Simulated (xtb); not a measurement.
# GFN2-xTB (GBSA acetone, surface grid normal) run of CH3BFN (SMILES FC1BN1)

Wanted: a structure relaxation of CH3BFN. 

The calculation is run with xtb 6.7.1.

1 further run of the same task is left out (set aside as unsound or not needed).

## (1) The structure to begin with

CH3BFN: 7 atoms, total charge 0, spin state singlet. As SMILES, `FC1BN1`. Geometry: optimised at GFN2-xTB. The run starts from this shape.

Bond lengths: F1–C2 1.392 Å, C2–B3 1.545 Å, C2–N4 1.425 Å, B3–N4 1.352 Å, C2–H5 1.088 Å, B3–H6 1.148 Å, N4–H7 1.002 Å. Some angles: F1–C2–B3 120.6°, F1–C2–N4 114.6°, B3–C2–N4 54.0°, C2–B3–N4 58.5°, C2–N4–B3 67.5°, F1–C2–H5 106.9°, B3–C2–H5 130.3°, N4–C2–H5 118.9°, C2–B3–H6 156.6°, N4–B3–H6 144.8°.

## (2) A structure relaxation at GFN2-xTB (GBSA acetone, surface grid normal)

input.inp

```
$gbsa
   gbsagrid=normal
$end
```

mol.xyz

```xyz
7

F     -0.69116    -1.63874    -0.33753
C     -0.62529    -0.25460    -0.20223
B      0.25182     0.38708     0.89624
N      0.67565     0.29852    -0.38476
H     -1.45671     0.15788    -0.76996
H      0.53628     0.71795     1.95832
H      1.30940     0.33190    -1.16006
```

Command:

```bash
$ xtb mol.xyz --gbsa acetone --gfn 2 --input input.inp -o | tee xtb.out
```

The program printed:

```text
* xtb version 6.7.1
[...]
      * Solvation model:               GBSA
        Solvent                        acetone
[...]
        Solvent mass                       5.8080E+01 g/mol
[...]
          :  # basis functions                  19          :
[...]
          :  # electrons                        22          :
[...]
          :  Hamiltonian                  GFN2-xTB          :
[...]
          :  net charge                          0          :
          :  unpaired electrons                  0          :
[...]
   *** convergence criteria satisfied after 12 iterations ***
[...]
   *** GEOMETRY OPTIMIZATION CONVERGED AFTER 4 ITERATIONS ***
[...]
   *** convergence criteria satisfied after 3 iterations ***
[...]
         ::                     SUMMARY                     ::
         :::::::::::::::::::::::::::::::::::::::::::::::::::::
         :: total energy             -12.541748663901 Eh    ::
         :: total w/o Gsasa/hb       -12.537116441441 Eh    ::
         :: gradient norm              0.000536387540 Eh/a0 ::
         :: HOMO-LUMO gap              5.153545364717 eV    ::
         ::.................................................::
         :: SCC energy               -12.657128562041 Eh    ::
         :: -> isotropic ES            0.045521777531 Eh    ::
         :: -> anisotropic ES          0.000811451720 Eh    ::
         :: -> anisotropic XC          0.002024176142 Eh    ::
         :: -> dispersion             -0.002294393824 Eh    ::
         :: -> Gsolv                  -0.007963009921 Eh    ::
         ::    -> Gelec               -0.003330787461 Eh    ::
         ::    -> Gsasa               -0.006913489082 Eh    ::
         ::    -> Ghb                 -0.001734284383 Eh    ::
         ::    -> Gshift               0.004015551005 Eh    ::
[...]
        11        2.0000           -0.4037781             -10.9874 (HOMO)
        12                         -0.2143888              -5.8338 (LUMO)
[...]
     #   Z          covCN         q      C6AA      α(0)
     1   9 F        0.781    -0.318    12.531     4.181
     2   6 C        3.517     0.113    19.999     6.600
     3   5 B        2.688     0.239    17.915     7.108
     4   7 N        2.610    -0.230    26.045     7.580
     5   1 H        0.925     0.029     2.604     2.524
     6   1 H        0.945    -0.031     3.642     2.984
     7   1 H        0.861     0.198     1.116     1.655
[...]
molecular dipole:
                 x           y           z       tot (Debye)
 q only:        0.486       1.078       0.141
   full:        0.534       1.062      -0.247       3.086
molecular quadrupole (traceless):
[...]
          | TOTAL ENERGY              -12.541748663901 Eh   |
          | GRADIENT NORM               0.000536387540 Eh/α |
          | HOMO-LUMO GAP               5.153545364717 eV   |
           -------------------------------------------------
[...]
```

Standard error:

```text
normal termination of xtb
```

It also wrote xtbopt.xyz:

```text
7
 energy: -12.541748663901 gnorm: 0.000536387540 xtb: 6.7.1
F           -0.69617894330609       -1.64711951045622       -0.33725377305121
C           -0.62324015902243       -0.24703862266016       -0.20079586986526
B            0.25658112125497        0.39098704429977        0.89776081077019
N            0.67886307032488        0.29648184005929       -0.38426077343711
H           -1.45509172908893        0.15545859562661       -0.77324788071814
H            0.53294415594158        0.71646068917761        1.96289701025654
H            1.30611248389601        0.33475996395310       -1.16507952395500
```

Run time: 0.05 s. Hardware: 1 thread of Intel Xeon at 2.70GHz, shared host.

The path in brief:

| step | energy from the first frame kept (eV) |
| --- | --- |
| 0 | 0.0000 |
| 1 | -0.0018 |
| 2 | -0.0029 |
| 3 | -0.0031 |

After the run. Bond lengths: F1–C2 1.409 Å, C2–B3 1.545 Å, C2–N4 1.423 Å, B3–N4 1.353 Å, C2–H5 1.087 Å, B3–H6 1.148 Å, N4–H7 1.002 Å. Some angles: F1–C2–B3 120.6°, F1–C2–N4 114.5°, B3–C2–N4 54.1°, C2–B3–N4 58.4°, C2–N4–B3 67.6°, F1–C2–H5 106.1°, B3–C2–H5 131.1°, N4–C2–H5 119.4°, C2–B3–H6 156.1°, N4–B3–H6 145.5°.

## (3) Outcome

At GFN2-xTB (GBSA acetone, surface grid normal):

| quantity | value |
| --- | --- |
| total energy at the end | -12.54175 Eh |
| dipole moment | 3.09 D |
| HOMO energy | -10.99 eV |
| LUMO energy | -5.83 eV |
| HOMO–LUMO gap | 5.15 eV |
| dispersion energy | -6.02 kJ/mol |
| solvent term in the energy | -20.9 kJ/mol |
| mean polarisability (D4 model) | 32.6 bohr³ |

At the final geometry: Bond lengths: F1–C2 1.409 Å, C2–B3 1.545 Å, C2–N4 1.423 Å, B3–N4 1.353 Å, C2–H5 1.087 Å, B3–H6 1.148 Å, N4–H7 1.002 Å. Some angles: F1–C2–B3 120.6°, F1–C2–N4 114.5°, B3–C2–N4 54.1°, C2–B3–N4 58.4°, C2–N4–B3 67.6°, F1–C2–H5 106.1°, B3–C2–H5 131.1°, N4–C2–H5 119.4°, C2–B3–H6 156.1°, N4–B3–H6 145.5°. The optimisation took 4 steps and changed the energy by -0.003 eV.
